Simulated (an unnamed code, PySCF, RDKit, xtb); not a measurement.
# HfF4: which of the isomers drawn lies lowest?, part 2 of 2

Which of a sample of isomers of HfF4 is the most stable in the gas at 298.15 K, and what are its properties? The sample is small against all isomers, and the most stable one of this formula need not be in it. One structure proposed beforehand is put among the starts (marked given), to see whether the search confirms or beats it.

xtb, the unnamed code and PySCF; isolated molecules.

**14. Frequencies after a tight-binding relaxation (GFN2-xTB)**

The input, start.xyz:

```xyz
5
c273a
F     -0.902703    -0.143606     1.657352
F      1.642547    -0.989295     0.085552
F     -1.082897    -0.739039    -1.388316
F      0.382951     1.813044    -0.387748
Hf     0.010004    -0.014706    -0.008240
```

Command:

```console
$ xtb start.xyz --gfn 2 --ohess tight
```

Output, cut to the lines that bear on the results:

```text
* xtb version 6.7.1
[...]
          :  # basis functions                  26          :
[...]
          :  # electrons                        32          :
[...]
          :  Hamiltonian                  GFN2-xTB          :
[...]
          :  net charge                          0          :
          :  unpaired electrons                  0          :
[...]
   *** convergence criteria satisfied after 24 iterations ***
[...]
   *** GEOMETRY OPTIMIZATION CONVERGED AFTER 7 ITERATIONS ***
[...]
   *** convergence criteria satisfied after 3 iterations ***
[...]
         ::                     SUMMARY                     ::
         :::::::::::::::::::::::::::::::::::::::::::::::::::::
         :: total energy             -20.756173073736 Eh    ::
         :: gradient norm              0.000000041387 Eh/a0 ::
         :: HOMO-LUMO gap              6.228654394527 eV    ::
         ::.................................................::
         :: SCC energy               -20.790126895625 Eh    ::
         :: -> isotropic ES            0.030676470637 Eh    ::
         :: -> anisotropic ES         -0.000513684073 Eh    ::
         :: -> anisotropic XC         -0.000923913246 Eh    ::
         :: -> dispersion             -0.001832146497 Eh    ::
         :: repulsion energy           0.033953821889 Eh    ::
         :: add. restraining           0.000000000000 Eh    ::
         :: total charge              -0.000000000000 e     ::
         :::::::::::::::::::::::::::::::::::::::::::::::::::::
[...]
        16        2.0000           -0.5477726             -14.9057 (HOMO)
        17                         -0.3188738              -8.6770 (LUMO)
[...]
     #   Z          covCN         q      C6AA      α(0)
     1   9          0.638    -0.335    12.759     4.215
     2   9          0.638    -0.335    12.759     4.215
     3   9          0.638    -0.335    12.759     4.215
     4   9          0.638    -0.335    12.759     4.215
     5  72          2.551     1.340   180.966    31.763
[...]
          | TOTAL ENERGY              -20.756173073736 Eh   |
          | TOTAL ENTHALPY            -20.741957007816 Eh   |
          | TOTAL FREE ENERGY         -20.780909329787 Eh   |
          | GRADIENT NORM               0.000000038059 Eh/α |
[...]
```

**15. Electronic excitations (TD-PBE0/def2-SVPD)**

An in-house driver calls PySCF's response routines at TD-PBE0/def2-SVPD; it has no typed input.

Output:

```text
coarse grid: 30040 points
cycle   1  E = -446.9333434591  dE = -1.290e+01  |g| = 8.789e-01  |ddm| = 7.649e+00
cycle   2  E = -446.7289720893  dE =  2.044e-01  |g| = 1.431e+00  |ddm| = 1.484e+00
cycle   3  E = -447.0520988686  dE = -3.231e-01  |g| = 1.588e-01  |ddm| = 9.329e-01
cycle   4  E = -447.0578939969  dE = -5.795e-03  |g| = 1.566e-02  |ddm| = 1.862e-01
cycle   5  E = -447.0579421534  dE = -4.816e-05  |g| = 1.711e-03  |ddm| = 1.191e-02
cycle   6  E = -447.0579427038  dE = -5.504e-07  |g| = 9.942e-05  |ddm| = 1.951e-03
final grid: 61792 points
cycle   7  E = -447.0579655308  dE = -3.233e-07  |g| = 2.800e-04  |ddm| = 1.492e-03
cycle   8  E = -447.0579655137  dE =  1.716e-08  |g| = 4.279e-04  |ddm| = 4.096e-04
cycle   9  E = -447.0579655437  dE = -2.998e-08  |g| = 4.507e-05  |ddm| = 2.820e-04
cycle  10  E = -447.0579655440  dE = -3.669e-10  |g| = 4.358e-06  |ddm| = 3.697e-05
converged SCF energy = -447.0579655440

Static polarisability (au): isotropic 34.231, principal 34.231 34.231 34.231

Singlet excitations
state   eV       nm        f      main configurations
  1   9.5407    130.0   0.00000   H->L+1 0.41, H-5->L+2 0.12, H-1->L+2 0.10
  2   9.5408    130.0   0.00000   H-1->L+2 0.44, H->L+2 0.12, H-4->L+1 0.11
  3   9.5409    130.0   0.00000   H-2->L+1 0.34, H-2->L+2 0.23, H-3->L+2 0.11
  4   9.6175    128.9   0.00291   H-3->L+2 0.33, H-2->L+1 0.15, H-1->L+1 0.14
  5   9.6176    128.9   0.00292   H-5->L+1 0.32, H->L+2 0.22, H-4->L+2 0.19
  6   9.6177    128.9   0.00291   H-4->L+1 0.20, H-5->L+2 0.18, H-3->L+1 0.16
  7   9.6254    128.8   0.00000   H-3->L+1 0.36, H-4->L+1 0.18, H-1->L+2 0.13
  8   9.6255    128.8   0.00000   H-3->L+2 0.26, H-4->L+1 0.14, H-5->L+1 0.14

Triplet excitations (Tamm-Dancoff, eV): 9.1309 9.1313 9.1317
```

The roots found:

```tsv
excited state	energy (eV)	strength
1	9.541	0.0000
2	9.541	0.0000
3	9.541	0.0000
4	9.617	0.0029
5	9.618	0.0029
6	9.618	0.0029
7	9.625	0.0000
8	9.626	0.0000
```

**16. The cation at the same geometry (PBE0/def2-TZVPD)**

The input, input.yaml:

```yaml
crystal:
  periodic: [false, false, false]
  atoms:
    - {symbol: F, position_ang: [-0.902703, -0.143606, 1.657352]}
    - {symbol: F, position_ang: [1.642547, -0.989295, 0.085552]}
    - {symbol: F, position_ang: [-1.082897, -0.739039, -1.388316]}
    - {symbol: F, position_ang: [0.382951, 1.813044, -0.387748]}
    - {symbol: Hf, position_ang: [0.010004, -0.014706, -0.008240]}
basis:
  gaussian:
    orbitals: def2-TZVPD
hamiltonian:
  xc: {name: PBE0}
total_charge: 1
magnetization:
  spin_polarized: true
  initial_magnetization: 1
```

Command:

```console
$ dft run input.yaml --threads 2 --pin off --max-ram 5220MiB --events-out events.jsonl --progress --plain --runs-dir runs
```

Output, cut to the lines that bear on the results:

```text
Warning: RAYON_NUM_THREADS=2 ignored (pool sized by the plan → 2); use --threads N
[... 2 set-up lines as earlier in the session ...]
[...]
1227 factors; their error is unknown
[...]
mean field -12163.53132376 eV, -447.0015314106 hartree, gradient 6.8e-6 eV, S^2 0.763467; 6 other end points of the search recorded, 0 dependent functions left out
reference -12163.53137360 eV, -447.0015332421 hartree; 24, 23 occupied and 179, 180 virtual orbitals, 1227 factors
Total energy: -12163.53137360 eV, -447.0015332421 hartree
```

Run time: 64 s. Hardware: 2 threads of Arm Neoverse V2, shared host; peak memory 0.82 GiB.

Difference from the parent: 14.48 eV.

**17. The anion at the same geometry (PBE0/def2-TZVPD)**

input.yaml: that of step 16 with these lines changed.

```diff
@@ -11,5 +11,3 @@
     orbitals: def2-TZVPD
-hamiltonian:
-  xc: {name: PBE0}
-total_charge: 1
+total_charge: -1
 magnetization:
@@ -17 +15,5 @@
   initial_magnetization: 1
+hamiltonian:
+  xc: pbe0
+scf:
+  lower_state_search: "off"
```

Command:

```console
$ dft run input.yaml --threads 2 --pin off --max-ram 5220MiB --events-out events.jsonl --progress --plain --runs-dir runs
```

Output, cut to the lines that bear on the results:

```text
Warning: RAYON_NUM_THREADS=2 ignored (pool sized by the plan → 2); use --threads N
[... 2 set-up lines as earlier in the session ...]
[...]
1227 factors; their error is unknown
[...]
mean field -12177.71078765 eV, -447.5226170972 hartree, gradient 7.4e-6 eV, S^2 0.750574; 0 other end points of the search recorded, 0 dependent functions left out
reference -12177.71081920 eV, -447.5226182569 hartree; 25, 24 occupied and 178, 179 virtual orbitals, 1227 factors
Total energy: -12177.71081920 eV, -447.5226182569 hartree
Checks for a lower state left out: stability, starts, cluster_reference, orbital_swaps, neighbouring_geometries, increment
```

Run time: 4.2 s. Hardware: 2 threads of Arm Neoverse V2, shared host; peak memory 0.53 GiB.

Parent less the species with the added electron: -0.30 eV. The extra electron isn't bound at this geometry, so the number measures the basis, not the molecule.

**18. The triplet at the same geometry (PBE0/def2-TZVPD)**

The input, input.yaml:

```yaml
basis:
  gaussian: {orbitals: def2-TZVPD}
crystal:
  periodic: [false, false, false]
  atoms:
    - {symbol: F, position_ang: [-0.902703, -0.143606, 1.657352]}
    - {symbol: F, position_ang: [1.642547, -0.989295, 0.085552]}
    - {symbol: F, position_ang: [-1.082897, -0.739039, -1.388316]}
    - {symbol: F, position_ang: [0.382951, 1.813044, -0.387748]}
    - {symbol: Hf, position_ang: [0.010004, -0.014706, -0.008240]}
magnetization: {spin_polarized: true, initial_magnetization: 2}
hamiltonian: {xc: {name: PBE0}}
```

Command:

```console
$ dft run input.yaml --threads 2 --pin off --max-ram 5220MiB --events-out events.jsonl --progress --plain --runs-dir runs
```

Output, cut to the lines that bear on the results:

```text
Warning: RAYON_NUM_THREADS=2 ignored (pool sized by the plan → 2); use --threads N
[... 2 set-up lines as earlier in the session ...]
[...]
1227 factors; their error is unknown
[...]
mean field -12168.56003672 eV, -447.1863332031 hartree, gradient 2.5e-6 eV, S^2 2.007773; 14 other end points of the search recorded, 0 dependent functions left out
reference -12168.56008518 eV, -447.1863349841 hartree; 25, 23 occupied and 178, 180 virtual orbitals, 1227 factors
Total energy: -12168.56008518 eV, -447.1863349841 hartree
```

Run time: 2.3 min. Hardware: 2 threads of Arm Neoverse V2, shared host; peak memory 0.81 GiB.

It lies 9.45 eV above the singlet.

**19. Stability of the closed-shell solution (PBE0/def2-SVP)**

The input, calc.py:

```python
# [F][Hf]([F])([F])[F]
from pyscf import gto, dft

mol = gto.M(
    atom='''
F   -0.902703  -0.143606   1.657352
F    1.642547  -0.989295   0.085552
F   -1.082897  -0.739039  -1.388316
F    0.382951   1.813044  -0.387748
Hf   0.010004  -0.014706  -0.008240
''',
    charge=0,
    basis='def2-svp',
    max_memory=3720,
    verbose=3,
    ecp={'Hf': 'def2-svp'},
)

mf = dft.RKS(mol)
mf.xc = 'pbe0'
mf = mf.density_fit(auxbasis='def2-universal-jkfit')
mf.max_cycle = 100
mf.grids.level = 3
mf.kernel()
if not mf.converged:
    mf = mf.newton().run(mf.mo_coeff, mf.mo_occ)

e_final = mf.e_tot
print('Final energy', e_final)
mo_i, mo_e, stable_i, stable_e = mf.stability(internal=True, external=True, return_status=True)
print('stable: internal', stable_i, 'external', stable_e)
```

Command:

```console
$ OMP_NUM_THREADS=2 python calc.py
```

Output:

```text
converged SCF energy = -447.025830591669
Final energy -447.0258305916685
<class 'pyscf.df.df_jk.DFRKS'> wavefunction is stable in the internal stability analysis
<class 'pyscf.df.df_jk.DFRKS'> wavefunction is stable in the real -> complex stability analysis
<class 'pyscf.df.df_jk.DFRKS'> wavefunction is stable in the RHF/RKS -> UHF/UKS stability analysis
stable: internal True external True
```

**20. Results**

The summary covers parts 1 to 2.

| quantity | value |
| --- | --- |
| lowest structure found | [F][Hf]([F])([F])[F], singlet, Td |
| next finalist | [F][Hf]([F])([F])[F], triplet, 152.7 kcal/mol higher in G |
| share at equilibrium, among the finalists | 100.0 % |
| funnel | 8 starts, 1 minima at GFN2-xTB, 2 screening runs, 2 relaxed, 2 ranked |
| harmonic wavenumbers, lowest and highest (PBE0-D4/def2-SVP) | 156 and 687 cm⁻¹ |
| rotational constants, same geometry | 0.09183, 0.09182, 0.09182 cm⁻¹ |
| dipole moment (PBE0/def2-TZVPD) | 0.00 D |
| HOMO energy (PBE0/def2-TZVPD) | -12.20 eV |
| LUMO energy (PBE0/def2-TZVPD) | -0.99 eV |
| HOMO–LUMO gap (PBE0/def2-TZVPD) | 11.21 eV |
| lowest excitation (TD-PBE0/def2-SVPD) | 9.54 eV (f = 0.000) |
| lowest triplet excitation, same level, Tamm-Dancoff | 9.13 eV |
| vertical ionisation energy | 14.48 eV |
| vertical electron affinity | -0.30 eV (unbound: the value depends on the basis) |
| vertical triplet less singlet | +9.45 eV |

In words: The lowest structure found is `[F][Hf]([F])([F])[F]`. Spin-orbit coupling, which matters for elements this heavy, is left out. The structure proposed beforehand is the winner. Lowest found is not proven lowest: the search is finite, and each finalist counts with one conformer. Only 1 drawn pattern was tried, so whole families of isomers are missing, and the result ranks this sample alone.
